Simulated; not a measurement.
# HfZr2: a trial structure relaxed, part 3 of 3

Aim: relax HfZr2 from this start, CaC2 type (I4/mmm, No. 139), and see where it ends.

DFT PBE, scalar-relativistic, plane waves, PAW.

### 4 Full relaxation

File input.yaml:

```yaml
crystal:
  lattice:
    - [-1.8917392418, 1.8917392418, 4.7662369642]
    - [1.8917392418, -1.8917392418, 4.7662369642]
    - [1.8917392418, 1.8917392418, -4.7662369642]
  atoms:
    - { symbol: Zr, position: [0.665150462, 0.665150462, 0.0] }
    - { symbol: Zr, position: [0.334849538, 0.334849538, 0.0] }
    - { symbol: Hf, position: [0.0, 0.0, 0.0] }
basis:
  ecutwfc: 420
kpoints:
  mp_grid: { grid: [18, 18, 18] }
hamiltonian:
  xc: pbe
scf:
  occupations: { method: gaussian, width: 0.1 }
output:
  forces: true
  stress: true
  eigenvalues: true
relax:
  adjacent_minimum: "off"
  f_tol: 0.01
  max_steps: 80
  cell: { stress_tol: 0.05 }
```

Started as:

```sh
dft run input.yaml --threads 1 --pin off --max-ram 2560MiB --backend cpu --events-out ev --progress --plain --runs-dir out
```

The log of the run:

```text
Warning: RAYON_NUM_THREADS=1 ignored (pool sized by the plan → 1); use --threads N
basis.fft_grid_basis auto: the FFT boxes are laid along the combinations [[1, 0, 1], [0, 1, 1], [0, 0, 1]] of the cell's own vectors, 3.783, 3.783 and 5.466 Å long. The dense box has 27×27×40 points. Along the cell's own vectors, as sized, it would have 40×40×40, 2.19 times as many. Of the 16 symmetry operations that the crystal satisfies within crystal.symmetry.tolerance (time reversal apart; of a slab, those that keep its plane) the dense box along the cell's own vectors carries 16, and the one as laid loses 12 of those. basis.fft_grid_basis: typed keeps the cell's own vectors: state it where this run's energies or levels are differenced outside the engine with another run's, or held beside a run that keeps those vectors.
Engine: dft, aarch64-unknown-linux-gnu
Pseudopotentials: kind: paw
Pseudopotential: Zr, paw, valence charge 12, recommended cutoff 420 eV (normal), Zr.paw
Pseudopotential: Hf, paw, valence charge 26, recommended cutoff 420 eV (normal), Hf.paw
Functional definition: PBE
  parameter kappa = 0.804
  parameter beta = 0.06672455060314922
  exchange = pbe_x(kappa = kappa, mu = beta*pi^2/3)
  correlation = pbe_c(beta = beta)
Crystal: 3 atoms, lattice volume = 68.227 Å³
Basis set: ecut = 420 eV, 1315 PW (Γ), FFT grids on a1+a3, a2+a3, a3, exchange–correlation on 54×54×80 points (8 copies of the dense FFT grid, shifted against one another)
Bands: 30, of which v1, the nominal top of the filled ones, is band 25 counted from 1 (24 counted from 0)
Symmetry: 16 space group operations
Space group: I4/mmm (ITA 139), of the structure as read, at distance tolerance 4.1e-5 Å
k-points: 480 of 5832
Non-local potential: Zr, projectors of the file, l = 0: 3, l = 1: 2, l = 2: 2, l = 3: 2
Non-local potential: Hf, projectors of the file, l = 0: 3, l = 1: 2, l = 2: 2, l = 3: 3
PAW form: soft (Blöchl's): semilocal exchange-correlation on the pseudo side does not see the compensation charge
PAW one-centre angular grid: Zr, 590 points (default); XC on 64 Gauss nodes
PAW one-centre angular grid: Hf, 590 points (default); XC on 64 Gauss nodes
Initial density: superposition of atomic densities (neutral atoms: chi_scale 0, normalization atom), corrected by the library's trained network
Initial wavefunctions: pseudopotential atomic-orbital guess
Functional: x = pbe(κ = 0.804, μ = 0.2195149727645171), c = pbe(β = 0.06672455060314922)
SCF iter   1: F=—  HF=-24088.776332 eV  |F-HF|=—  |Δ(HF+E_count)|=         —  Δρ=2.21e-3  dr2=2.20e-3  ethr=1.77e-3  ⟨swp⟩=3.1  Hψ=46025  notcnv=0
preconditioner: auto → Kerker (q_TF=auto, 2.591 Å⁻¹)  [metal: Δε(μ)=0.002 eV  Ē_g=14.642 eV  σ=0.100 eV  W_gap=0.01  n_scr=22 (ndim 8)  ℏωp=27.7 eV  f_vac=0.000  D(μ)=4.89/eV (n_scr^D=52)]
SCF iter   2: F=—  HF=-24088.776893 eV  |F-HF|=—  |Δ(HF+E_count)|=   5.61e-4  Δρ=1.29e-3  dr2=6.95e-4  ethr=4.40e-6  ⟨swp⟩=2.0  Hψ=21068  notcnv=0
SCF iter   3: F=—  HF=-24088.776948 eV  |F-HF|=—  |Δ(HF+E_count)|=   5.53e-5  Δρ=3.11e-4  dr2=8.06e-5  ethr=1.39e-6  ⟨swp⟩=2.0  Hψ=20419  notcnv=0
SCF iter   4: F=—  HF=-24088.776921 eV  |F-HF|=—  |Δ(HF+E_count)|=   2.73e-5  Δρ=1.25e-4  dr2=1.14e-5  ethr=1.61e-7  ⟨swp⟩=2.0  Hψ=26396  notcnv=0
SCF iter   5: F=—  HF=-24088.776912 eV  |F-HF|=—  |Δ(HF+E_count)|=   8.98e-6  Δρ=5.97e-5  dr2=1.25e-6  ethr=2.28e-8  ⟨swp⟩=2.0  Hψ=26350  notcnv=0
SCF iter   6: F=-24088.776912 eV  HF=-24088.776912 eV  |F-HF|=2.08e-9  |Δ(HF+E_count)|=   1.30e-7  Δρ=9.81e-6  dr2=4.10e-8  ethr=2.00e-10  ⟨swp⟩=3.2  Hψ=58362  notcnv=0
SCF 1 converged in 6 iterations: F = -24088.776912 eV  dr2 = 4.10e-8
relax step   1: F+E_penalty+E_count = -24088.77691185 eV  Δ(F+E_penalty+E_count) = +0.000e0 eV  max|allowed force component| = 7.710e-2 eV/Å  Δτ_max = 0.0000 Å  P = -0.010 GPa  Ω = 68.227 Å³  (6 SCF iters, dr2 threshold 1.00e-7 eV, accepted)
Crystal: 3 atoms, lattice volume = 68.183 Å³
Initial density: handed on by an earlier stage of this run
Initial wavefunctions: those handed on with the density
iter 1 solved again at ethr=3.09e-5 eV; its pass at ethr=3.10e-3 eV (dr2=1.54e-2 eV) is discarded
SCF iter   1: F=—  HF=-24088.780514 eV  |F-HF|=—  |Δ(HF+E_count)|=         —  Δρ=2.33e-3  dr2=1.56e-2  ethr=3.09e-5  ⟨swp⟩=1.0  Hψ=59786  notcnv=0
preconditioner: auto → Kerker (q_TF=auto, 2.591 Å⁻¹)  [metal: Δε(μ)=0.001 eV  Ē_g=14.639 eV  σ=0.100 eV  W_gap=0.01  n_scr=22 (ndim 8)  ℏωp=27.7 eV  f_vac=0.000  D(μ)=4.88/eV (n_scr^D=52)]
SCF iter   2: F=—  HF=-24088.778645 eV  |F-HF|=—  |Δ(HF+E_count)|=   1.87e-3  Δρ=9.84e-4  dr2=2.39e-3  ethr=3.09e-5  ⟨swp⟩=1.9  Hψ=15338  notcnv=0
SCF iter   3: F=—  HF=-24088.778247 eV  |F-HF|=—  |Δ(HF+E_count)|=   3.98e-4  Δρ=3.72e-4  dr2=2.85e-4  ethr=4.79e-6  ⟨swp⟩=2.0  Hψ=19395  notcnv=0
SCF iter   4: F=—  HF=-24088.778141 eV  |F-HF|=—  |Δ(HF+E_count)|=   1.07e-4  Δρ=1.95e-4  dr2=4.88e-5  ethr=5.69e-7  ⟨swp⟩=2.0  Hψ=26261  notcnv=0
SCF iter   5: F=—  HF=-24088.778125 eV  |F-HF|=—  |Δ(HF+E_count)|=   1.56e-5  Δρ=5.77e-5  dr2=1.97e-6  ethr=9.76e-8  ⟨swp⟩=2.0  Hψ=20681  notcnv=0
SCF iter   6: F=-24088.778125 eV  HF=-24088.778125 eV  |F-HF|=5.93e-8  |Δ(HF+E_count)|=   1.77e-7  Δρ=1.66e-5  dr2=1.32e-7  ethr=6.00e-10  ⟨swp⟩=5.4  Hψ=64643  notcnv=0
SCF 2 converged in 6 iterations: F = -24088.778125 eV  dr2 = 1.32e-7
relax step   2: F+E_penalty+E_count = -24088.77812469 eV  Δ(F+E_penalty+E_count) = -1.213e-3 eV  max|allowed force component| = 2.974e-2 eV/Å  Δτ_max = 0.0160 Å  P = +0.010 GPa  Ω = 68.183 Å³  energy of the carried Pulay correction = +6.483e-6 eV  (6 SCF iters, dr2 threshold 3.00e-7 eV, accepted)
Crystal: 3 atoms, lattice volume = 68.192 Å³
iter 1 solved again at ethr=2.17e-6 eV; its pass at ethr=3.10e-3 eV (dr2=1.09e-3 eV) is discarded
SCF iter   1: F=—  HF=-24088.778452 eV  |F-HF|=—  |Δ(HF+E_count)|=         —  Δρ=6.13e-4  dr2=1.09e-3  ethr=2.17e-6  ⟨swp⟩=1.2  Hψ=57947  notcnv=0
preconditioner: auto → Kerker (q_TF=auto, 2.591 Å⁻¹)  [metal: Δε(μ)=0.003 eV  Ē_g=14.647 eV  σ=0.100 eV  W_gap=0.02  n_scr=22 (ndim 8)  ℏωp=27.7 eV  f_vac=0.000  D(μ)=4.85/eV (n_scr^D=52)]
SCF iter   2: F=—  HF=-24088.778322 eV  |F-HF|=—  |Δ(HF+E_count)|=   1.30e-4  Δρ=2.54e-4  dr2=1.62e-4  ethr=2.17e-6  ⟨swp⟩=1.9  Hψ=15373  notcnv=0
SCF iter   3: F=—  HF=-24088.778295 eV  |F-HF|=—  |Δ(HF+E_count)|=   2.68e-5  Δρ=9.38e-5  dr2=1.91e-5  ethr=3.24e-7  ⟨swp⟩=2.0  Hψ=19402  notcnv=0
SCF iter   4: F=—  HF=-24088.778277 eV  |F-HF|=—  |Δ(HF+E_count)|=   1.83e-5  Δρ=5.01e-5  dr2=3.23e-6  ethr=3.81e-8  ⟨swp⟩=2.0  Hψ=26018  notcnv=0
SCF iter   5: F=—  HF=-24088.778275 eV  |F-HF|=—  |Δ(HF+E_count)|=   1.11e-6  Δρ=1.50e-5  dr2=1.35e-7  ethr=6.45e-9  ⟨swp⟩=2.0  Hψ=20685  notcnv=0
SCF iter   6: F=-24088.778275 eV  HF=-24088.778275 eV  |F-HF|=5.33e-9  |Δ(HF+E_count)|=   1.05e-8  Δρ=4.62e-6  dr2=1.03e-8  ethr=1.11e-10  ⟨swp⟩=4.3  Hψ=54003  notcnv=0
the search or the solves at the SCF's close seem to have found levels that the self-consistency loop had missed (the run counts 1). By its estimate they hold under 1e-12 electrons; where the run keeps them, the occupations were computed again with them
SCF 3 converged in 6 iterations: F = -24088.778275 eV  dr2 = 1.03e-8
relax step   3: F+E_penalty+E_count = -24088.77827545 eV  Δ(F+E_penalty+E_count) = -1.508e-4 eV  max|allowed force component| = 2.821e-3 eV/Å  Δτ_max = 0.0040 Å  P = -0.000 GPa  Ω = 68.192 Å³  energy of the carried Pulay correction = +5.137e-6 eV  (6 SCF iters, dr2 threshold 5.53e-8 eV, accepted)
Initial wavefunctions: pseudopotential atomic-orbital guess (no wavefunctions were taken with the density)
iter 1 solved again at ethr=1.87e-9 eV; its pass at ethr=3.10e-3 eV (dr2=9.36e-7 eV) is discarded
SCF iter   1: F=—  HF=-24088.778283 eV  |F-HF|=—  |Δ(HF+E_count)|=         —  Δρ=6.90e-6  dr2=1.21e-8  ethr=1.87e-9  ⟨swp⟩=4.0  Hψ=93403  notcnv=0
preconditioner: auto → Kerker (q_TF=auto, 2.591 Å⁻¹)  [metal: Δε(μ)=0.003 eV  Ē_g=14.645 eV  σ=0.100 eV  W_gap=0.02  n_scr=22 (ndim 8)  ℏωp=27.7 eV  f_vac=0.000  D(μ)=4.86/eV (n_scr^D=52)]
SCF iter   2: F=—  HF=-24088.778273 eV  |F-HF|=—  |Δ(HF+E_count)|=   1.06e-5  Δρ=3.54e-6  dr2=3.34e-9  ethr=2.41e-11  ⟨swp⟩=2.0  Hψ=24697  notcnv=0
SCF iter   3: F=—  HF=-24088.778273 eV  |F-HF|=—  |Δ(HF+E_count)|=   2.35e-9  Δρ=1.99e-6  dr2=1.48e-9  ethr=6.68e-12  ⟨swp⟩=2.0  Hψ=18347  notcnv=0
SCF iter   4: F=—  HF=-24088.778273 eV  |F-HF|=—  |Δ(HF+E_count)|=  4.44e-10  Δρ=3.48e-7  dr2=6.43e-11  ethr=2.97e-12  ⟨swp⟩=2.9  Hψ=26868  notcnv=0
SCF iter   5: F=-24088.778273 eV  HF=-24088.778273 eV  |F-HF|=0.00e0  |Δ(HF+E_count)|=  1.82e-11  Δρ=1.25e-7  dr2=1.11e-11  ethr=1.00e-12  ⟨swp⟩=5.0  Hψ=63908  notcnv=0
SCF 4 converged in 5 iterations: F = -24088.778273 eV  dr2 = 1.11e-11
relax step   4: F+E_penalty+E_count = -24088.77827275 eV  Δ(F+E_penalty+E_count) = +2.693e-6 eV  max|allowed force component| = 2.804e-3 eV/Å  Δτ_max = 0.0000 Å  P = -0.000 GPa  Ω = 68.192 Å³  stress off target by 2.97e-2 GPa  SCF on the basis re-selected at this cell (its energy is not comparable with the rows above)  (5 SCF iters)
basis re-selected at this cell: Δ(F+E_penalty+E_count) = +2.693e-6 eV, ΔP = -0.000 GPa vs the last step (what re-selecting the basis moved, of the pressure what is left beyond the Pulay correction that the steps carried, after the strain that the cell walked since its last selection, with what the two solves' SCF thresholds leave and, on support functions, any second-order correction that the steps lacked; it is no measure of the basis error at this ecutwfc). This SCF's stress stands 2.97e-2 GPa from its target on what of the cell is left free (relax.cell.stress_tol is 5.00e-2 GPa) and its largest allowed force component is 2.80e-3 eV/Å (relax.f_tol is 1.00e-2 eV/Å): within both
SCF converged after 5 iterations
Free energy (F): -24088.778273 eV
Harris-Foulkes:  -24088.778273 eV  (|F-HF|=0.00e0)
Internal energy: -24088.753980 eV  (E = F + TS)
E sigma→0 (E₀):  -24088.766126 eV
Entropy (-TS):   -0.024293 eV (-8.098 meV/atom)
Fermi energy:    15.866631 eV
--- Per-component energies (eV) ---
  E_band       = -204.727799
  E_kinetic    = 1091.453404
  E_local      = -7261.011002  (includes V_loc(G=0)·N_el)
  E_nonlocal   = -1082.719025
  E_hartree    = 3217.498808
  E_xc         = -623.398930
  E_vxc        = -648.067285  (∫ρ·V_xc dr)
  E_paw        = -12836.226642  (= ΣΔE_a)
  E_vpaw       = 1260.618354  (= ΣTr[D̂ρ^β])
  E_aug_tail   = 0.000049  (compensation charges beyond the density's cutoff)
  E_ewald      = -6594.350641
  E_smearing   = -0.024293  (= −TS)
  E_closure    = 0.000000  (closes the sum)
  Σ components = -24088.778273   (vs F -24088.778273, Δ=0.00e0)
--- Forces (eV/Å), atoms counted from 1 ---
  atom   1  Zr     0.00000000     0.00000000    -0.00280426
  atom   2  Zr     0.00000000     0.00000000     0.00280426
  atom   3  Hf     0.00000000     0.00000000     0.00000000
  max |Σ_I F_I| component: 6.72e-18 eV/Å
--- Stress (GPa, compression-positive) ---
       -0.014904       0.000000      -0.000000
        0.000000      -0.014904      -0.000000
        0.000000       0.000000       0.029695
  P = ⅓ Tr σ = -0.0000 GPa (-0.000 kbar)
--- Band table (eV; the first three rows and the last of 480) ---
  k-point 0: bands = ["-45.7833", "-32.5228", "-32.3650", "-14.4883", "-14.4426", "-14.4426", "-10.8153", "-10.6489", "-10.6489", "-10.2735", "-10.2729", "-10.2729", "4.2272", "4.2313", "4.2318", "4.2363", "4.2363", "4.2405", "4.2405", "9.8394", "14.4181", "14.4193", "14.6865", "14.8604", "16.0099", "17.3632", "17.3632", "17.5757", "17.5757", "17.9741"]
  k-point 1: bands = ["-45.7832", "-32.5205", "-32.3666", "-14.4885", "-14.4449", "-14.4441", "-10.8142", "-10.6543", "-10.6427", "-10.2882", "-10.2733", "-10.2706", "4.2276", "4.2314", "4.2318", "4.2363", "4.2364", "4.2402", "4.2403", "9.9365", "14.4269", "14.4382", "14.7006", "14.8586", "16.0207", "17.1170", "17.3065", "17.4468", "17.6283", "17.9476"]
  k-point 2: bands = ["-45.7829", "-32.5139", "-32.3714", "-14.4887", "-14.4515", "-14.4487", "-10.8129", "-10.6697", "-10.6256", "-10.3298", "-10.2745", "-10.2621", "4.2287", "4.2318", "4.2320", "4.2361", "4.2364", "4.2396", "4.2399", "10.2176", "14.4575", "14.4968", "14.7311", "14.8327", "16.0346", "16.6440", "16.7438", "17.6704", "17.6859", "17.9132"]
  k-point 479: bands = ["-45.7832", "-32.4984", "-32.3909", "-14.4674", "-14.4463", "-14.4463", "-10.6548", "-10.6548", "-10.5894", "-10.5369", "-10.2582", "-10.2582", "4.2281", "4.2313", "4.2333", "4.2354", "4.2354", "4.2413", "4.2413", "11.6485", "12.4058", "13.0531", "13.4025", "16.6098", "16.6098", "16.7776", "16.7776", "17.1357", "17.2630", "17.9273"]
--- Relaxed structure (3 steps of the walk, 3 accepted, 1 SCFs on fresh bases) ---
  F+E_penalty+E_count = -24088.77827275 eV   max|allowed force component| = 2.804e-3 eV/Å   (the final SCF, on the basis selected at the relaxed cell)
  cell:  # Å, volume = 68.1924 Å³
    - [-1.8872461577747763, 1.8872461577747763, 4.786506772512249]
    - [1.8872461577747763, -1.8872461577747763, 4.786506772512249]
    - [1.8872461577747763, 1.8872461577747763, -4.786506772512249]
  atoms:
    - { symbol: Zr, position: [0.6664048862103644, 0.6664048862103644, 2.012278902059056e-35] }
    - { symbol: Zr, position: [0.33359511378963547, 0.33359511378963547, 8.807901176507058e-36] }
    - { symbol: Hf, position: [3.6652685642969595e-36, -1.940046340254906e-35, -1.405153786486022e-35] }
```

Wall time 3.8 min (1 thread of Arm Neoverse V1, shared host); peak memory 0.94 GiB.

The steps of the relaxation:

```csv
step,E - E(step 1) (eV/cell),largest force component (eV/Å),pressure (GPa),volume (Å³)
1,0.0000,0.0771,-0.01,68.23
2,-0.0012,0.0297,0.01,68.18
3,-0.0014,0.0028,0.00,68.19
4,-0.0014,0.0028,0.00,68.19
```

Step 1 is the start. Step 4 repeats the geometry before it on a plane-wave basis chosen anew for that cell, so its energy need not be comparable with the rows above.

Lengths and angles in the start's conventional setting:

|  | before | after | change |
| --- | --- | --- | --- |
| a (Å) | 3.783 | 3.774 | -0.2 % |
| b (Å) | 3.783 | 3.774 | -0.2 % |
| c (Å) | 9.532 | 9.573 | +0.4 % |
| volume (Å³/atom) | 22.74 | 22.73 | -0.1 % |
| shortest distance (Å) | 3.104 | 3.108 | +0.1 % |
| space group (0.01 Å) | I4/mmm | I4/mmm | same |

Forces and stress were held to the start's 16 operations: a distortion of lower symmetry was not tested.

### 5 Variant: occupations.method methfessel_paxton, occupations.width 0.01, eigensolver.kind davidson

File input.yaml:

```yaml
crystal:
  lattice:
    - [-1.8872461578, 1.8872461578, 4.7865067725]
    - [1.8872461578, -1.8872461578, 4.7865067725]
    - [1.8872461578, 1.8872461578, -4.7865067725]
  atoms:
    - { symbol: Zr, position: [0.6664048862, 0.6664048862, 0.0] }
    - { symbol: Zr, position: [0.3335951138, 0.3335951138, 0.0] }
    - { symbol: Hf, position: [0.0, 0.0, 0.0] }
basis:
  ecutwfc: 420
kpoints:
  mp_grid: { grid: [18, 18, 18] }
hamiltonian:
  xc: pbe
scf:
  occupations: { method: methfessel_paxton, width: 0.01 }
  eigensolver: { kind: davidson }
output:
  forces: true
  eigenvalues: true
  stress: true
```

Started as:

```sh
dft run input.yaml --threads 1 --pin off --max-ram 2560MiB --backend cpu --events-out ev --progress --plain --runs-dir out
```

The log of the run, cut to the lines that bear on the results:

```text
Warning: RAYON_NUM_THREADS=1 ignored (pool sized by the plan → 1); use --threads N
[...]
[... 4 set-up lines as earlier in the session ...]
[...]
Crystal: 3 atoms, lattice volume = 68.192 Å³
[...]
Fermi energy:    15.869972 eV
[...]
--- Forces (eV/Å), atoms counted from 1 ---
  atom   1  Zr    -0.00000000     0.00000000    -0.00174026
  atom   2  Zr     0.00000000    -0.00000000     0.00174026
  atom   3  Hf     0.00000000    -0.00000000     0.00000000
[...]
--- Stress (GPa, compression-positive) ---
       -0.023789      -0.000000      -0.000000
       -0.000000      -0.023789      -0.000000
       -0.000000       0.000000       0.000926
  P = ⅓ Tr σ = -0.0156 GPa (-0.156 kbar)
--- Band table (eV; the first three rows and the last of 480) ---
[...]
```

It took 78 s on 1 thread of Arm Neoverse V1, shared host; peak memory 0.76 GiB.

| run | ending | energy change | pressure (GPa) | gap (eV) | force (eV/Å) | cycles | time |
| --- | --- | --- | --- | --- | --- | --- | --- |
| step 4 | converged | 0 | 0.0 | 0.00 | 0.00 | - | 3.8 min |
| variant | converged | -0.1 meV/atom (σ→0) | 0.0 | 0.00 | 0.00 | 7 | 78 s |

Changing the smearing and solver hardly moves the energy: -0.1 meV/atom.

### 6 Results

This closing draws on all 3 parts. Changes of volume or cell count from the first structure of part 1.

Formation energies count from the elements, computed with the same settings in runs not shown here.

| quantity | value |
| --- | --- |
| cell (conventional) | a = 3.774 Å, b = 3.774 Å, c = 9.573 Å, α = 90.00°, β = 90.00°, γ = 90.00° |
| space group | I4/mmm (No. 139) |
| volume | 22.73 Å³/atom |
| gap on the mesh | none (metal) |
| formation energy from the elements | +0.089 eV/atom |

In words: The space group stayed I4/mmm, and from the first guess the volume went from 18.27 to 22.73 Å³/atom. The formation energy of +0.09 eV/atom is positive, so the elements lie lower than this structure; another structure of the compound can lie lower. Spin-orbit coupling is left out for Hf. Where forces pass 15 eV/Å atoms stand far too close, the PAW spheres overlap strongly and those numbers are rough.
